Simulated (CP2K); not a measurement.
# C2H6BrFSi (SMILES CC(Br)[SiH2]F), run twice

Aim: energy and gradient of C2H6BrFSi at GFN2-xTB.

The results are computed with CP2K 2026.2.

### Step 1. The system as given

C2H6BrFSi: 11 atoms, total charge 0, spin state singlet. As SMILES, `CC(Br)[SiH2]F`. The coordinates come from a GFN2-xTB relaxation. This is one conformer, not always the lowest.

Bond lengths: C1–C2 1.515 Å, C2–Br3 1.982 Å, C2–Si4 1.907 Å, Si4–F5 1.611 Å, C1–H6 1.090 Å, C1–H7 1.089 Å, C1–H8 1.089 Å, C2–H9 1.091 Å, Si4–H10 1.451 Å, Si4–H11 1.452 Å. Some angles: C1–C2–Br3 109.5°, C1–C2–Si4 115.0°, Br3–C2–Si4 105.4°, C2–Si4–F5 106.0°, C1–C2–H9 110.1°, Br3–C2–H9 103.9°, Si4–C2–H9 112.1°, C2–C1–H6 111.4°, C2–C1–H7 111.0°, C2–C1–H8 109.0°.

### Step 2. Try one

mol.inp

```
&GLOBAL
   PROJECT mol
   RUN_TYPE ENERGY_FORCE
   PRINT_LEVEL MEDIUM
&END GLOBAL

&FORCE_EVAL
   METHOD Quickstep
   &DFT
      &QS
         METHOD XTB
         EPS_DEFAULT 1.0E-10
         &XTB
            GFN_TYPE TBLITE
            &TBLITE
               METHOD GFN2
            &END TBLITE
            CHECK_ATOMIC_CHARGES F
         &END XTB
      &END QS
      &POISSON
         PERIODIC NONE
         POISSON_SOLVER ANALYTIC
      &END POISSON
      &SCF
         GUESS ATOMIC
         EPS_SCF 1.0E-06
         MAX_SCF 150
         ADDED_MOS 4
         &DIAGONALIZATION
            ALGORITHM STANDARD
         &END DIAGONALIZATION
         &MIXING
            METHOD DIRECT_P_MIXING
            ALPHA 0.4
         &END MIXING
      &END SCF
      &PRINT
         &MOMENTS
            PERIODIC F
            REFERENCE COM
            MAX_MOMENT 1
         &END MOMENTS
         &MO ON
            ENERGIES T
            OCCUPATION_NUMBERS T
            NDIGITS 6
            &EACH
               QS_SCF 0
            &END EACH
            ADD_LAST NUMERIC
         &END MO
         &HIRSHFELD OFF
         &END HIRSHFELD
      &END PRINT
   &END DFT
   &SUBSYS
      &CELL
         ABC 13.8 13.5 13.4
         PERIODIC NONE
      &END CELL
      &COORD
         C      5.860410     5.768125     7.348540
         C      7.040440     6.686155     7.593730
         Br     8.567030     5.631505     8.291510
         Si     7.705020     7.576455     6.043510
         F      6.492190     8.487685     5.502140
         H      5.555010     5.261235     8.263520
         H      6.101860     5.012315     6.602910
         H      5.021410     6.358155     6.981640
         H      6.812390     7.383225     8.401750
         H      8.778590     8.484955     6.400620
         H      7.987530     6.609685     4.998250
      &END COORD
   &END SUBSYS
   &PRINT
      &FORCES ON
      &END FORCES
   &END PRINT
&END FORCE_EVAL
```

Command:

```console
OMP_NUM_THREADS=1 cp2k.psmp -i mol.inp -o mol.out
```

Standard output:

```text
Possible matches for unknown keyword

 GUESS

   subsection GCE in section %__ROOT__%FORCE_EVAL%DFT%SCF score:  107
   subsection GCE in section %__ROOT__%FORCE_EVAL%DFT%XAS%SCF score:  107
   keyword SCF_GUESS in section %__ROOT__%FORCE_EVAL%DFT%SCF score:  106
   enum EHT in section %__ROOT__%FORCE_EVAL%DFT%SCF for keyword SCF_GUESS score:  106
   subsection SMEAR in section %__ROOT__%FORCE_EVAL%DFT%SCF score:  106

 *******************************************************************************
 *   ___                                                                       *
 *  /   \                                                                      *
 * [ABORT]                                                                     *
 *  \___/              found an unknown keyword GUESS in section SCF           *
 *    |                                                                        *
 *  O/|                                                                        *
 * /| |                                                                        *
 * / \                                               input/input_parsing.F:253 *
 *******************************************************************************

 ===== Routine Calling Stack =====

            5 section_vals_parse
            4 section_vals_parse
            3 section_vals_parse
            2 section_vals_parse
            1 read_input

Program received signal SIGABRT: Process abort signal.

Backtrace for this error:
#0  0x4eefc038f957 in ???
#1  0x4eefe0c44cac in __pthread_kill_implementation
#2  0x4eefe0bebfb7 in raise
#3  0x4eefe0bd5d37 in abort
#4  0x4eefc0a62d83 in ???
#5  0x4eefc0a64297 in ???
#6  0x4eefc0bd42b7 in ???
#7  0x4eefc0bd38f7 in ???
#8  0x4eefc0bd38f7 in ???
#9  0x4eefc0bd38f7 in ???
#10  0x4eefc04a9807 in ???
#11  0x4eefc0d14e8b in ???
#12  0x4eefc0d19d0b in ???
#13  0x4eefc0430db3 in ???
#14  0x4eefc042ef13 in ???
#15  0x4eefe0bd6573 in __libc_start_call_main
#16  0x4eefe0bd6657 in __libc_start_main_impl
#17  0x4eefc042f06f in ???
#18  0xffffffffffffffff in ???
```

Wall time 0.3 s (1 thread of Arm Neoverse V1, shared host).

### Step 3. Diagnosis

The program refused the input.

The telling line is `\___/              found an unknown keyword GUESS in section SCF`. The cause is that the input text is malformed or holds a word that the program doesn't know.

### Step 4. Try two

run.inp

```
&GLOBAL
  PROJECT run
  RUN_TYPE ENERGY_FORCE
  PRINT_LEVEL MEDIUM
&END GLOBAL

&FORCE_EVAL
  METHOD Quickstep
  &DFT
    CHARGE 0
    MULTIPLICITY 1
    # Quickstep
    &QS
      METHOD XTB
      EPS_DEFAULT 1.0E-10
      &XTB
        GFN_TYPE TBLITE
        &TBLITE
          METHOD GFN2
        &END TBLITE
        CHECK_ATOMIC_CHARGES F
      &END XTB
    &END QS
    &POISSON
      PERIODIC NONE
      POISSON_SOLVER ANALYTIC
    &END POISSON
    # SCF settings
    &SCF
      SCF_GUESS ATOMIC
      EPS_SCF 1.0E-06
      MAX_SCF 150
      ADDED_MOS 4
      &DIAGONALIZATION
        ALGORITHM STANDARD
      &END DIAGONALIZATION
      &MIXING
        METHOD DIRECT_P_MIXING
        ALPHA 0.4
      &END MIXING
    &END SCF
    # extra output
    &PRINT
      &MOMENTS
        PERIODIC F
        REFERENCE COM
        MAX_MOMENT 1
      &END MOMENTS
      &MO ON
        ENERGIES T
        OCCUPATION_NUMBERS T
        NDIGITS 6
        &EACH
          QS_SCF 0
        &END EACH
        ADD_LAST NUMERIC
      &END MO
      &HIRSHFELD OFF
      &END HIRSHFELD
    &END PRINT
  &END DFT
  &SUBSYS
    # box in angstrom
    &CELL
      ABC [angstrom] 13.8 13.5 13.4
      PERIODIC NONE
    &END CELL
    &COORD
      C      5.860410     5.768125     7.348540
      C      7.040440     6.686155     7.593730
      Br     8.567030     5.631505     8.291510
      Si     7.705020     7.576455     6.043510
      F      6.492190     8.487685     5.502140
      H      5.555010     5.261235     8.263520
      H      6.101860     5.012315     6.602910
      H      5.021410     6.358155     6.981640
      H      6.812390     7.383225     8.401750
      H      8.778590     8.484955     6.400620
      H      7.987530     6.609685     4.998250
    &END COORD
  &END SUBSYS
  # extra output
  &PRINT
    &FORCES ON
    &END FORCES
  &END PRINT
&END FORCE_EVAL
```

Command:

```console
OMP_NUM_THREADS=1 cp2k.psmp -i run.inp > run.out 2>&1
```

Standard output:

```text
CP2K| version string:                                       CP2K version 2026.2
[...]
 GLOBAL| Method name                                                        CP2K
[...]
 GLOBAL| Run type                                                   ENERGY_FORCE
[...]
                             - Atoms:                                         11
[...]
                             - Spherical basis functions:                     36
[...]
 Number of electrons:                                                         32
[...]
  *** SCF run converged in    23 steps ***
[...]
  Fermi energy:                                                -0.25851495306952
[...]
 TB_DIPOLE| Moment [Debye]         -0.26334420       0.59229106      -1.23436721
 TB_DIPOLE| Derivative [a.u.]       0.00000000       0.00000000       0.00000000
[...]
 ENERGY| Total FORCE_EVAL ( QS ) energy [hartree]            -17.949913342146562
 FORCES| Atomic forces [hartree/bohr]
 FORCES|   Atom     x               y               z               |f|
 FORCES|      1 -1.62785657E-04 -1.69067160E-04 -2.11370851E-05   2.35647302E-04
 FORCES|      2  9.62396903E-05  1.40533233E-04  1.17230475E-04   2.06771981E-04
 FORCES|      3  2.91741902E-06 -3.56833060E-05  1.50275159E-05   3.88282873E-05
 FORCES|      4  2.96175446E-04  1.69519602E-06  4.81873910E-05   3.00074646E-04
 FORCES|      5 -1.62243589E-04  8.20901985E-05 -1.15016882E-04   2.15152658E-04
 FORCES|      6  1.28343413E-06  2.92656937E-05 -2.25059124E-06   2.93801496E-05
 FORCES|      7 -8.94266338E-06  2.26093137E-05  2.76787352E-05   3.68410732E-05
 FORCES|      8  4.46512560E-06  3.83060386E-05 -1.08803011E-05   4.00708234E-05
 FORCES|      9  5.39242695E-05 -8.90477363E-05 -2.74072404E-05   1.07649817E-04
 FORCES|     10 -1.31263690E-04 -3.75427160E-05 -2.02092867E-05   1.38014590E-04
 FORCES|     11  1.02302150E-05  1.68412446E-05 -1.12227308E-05   2.26767393E-05
 FORCES| Sum     1.66587664E-16 -3.46538119E-17 -9.62974817E-17
 FORCES| Total atomic force                                       1.95513533E-16
[...]
```

It took 0.28 s on 1 thread of Arm Neoverse V1, shared host.

### Step 5. What came out

Level: GFN2-xTB.

| quantity | value |
| --- | --- |
| total energy | -17.94991 Eh |
| dipole moment (from atomic charges alone) | 1.39 D |
| HOMO energy | -10.86 eV |
| LUMO energy | -6.16 eV |
| HOMO–LUMO gap | 4.70 eV |
| largest force on an atom | 0.015 eV/Å |

In words: The dipole comes from point charges on the atoms alone, without atomic dipoles, so it is partial.
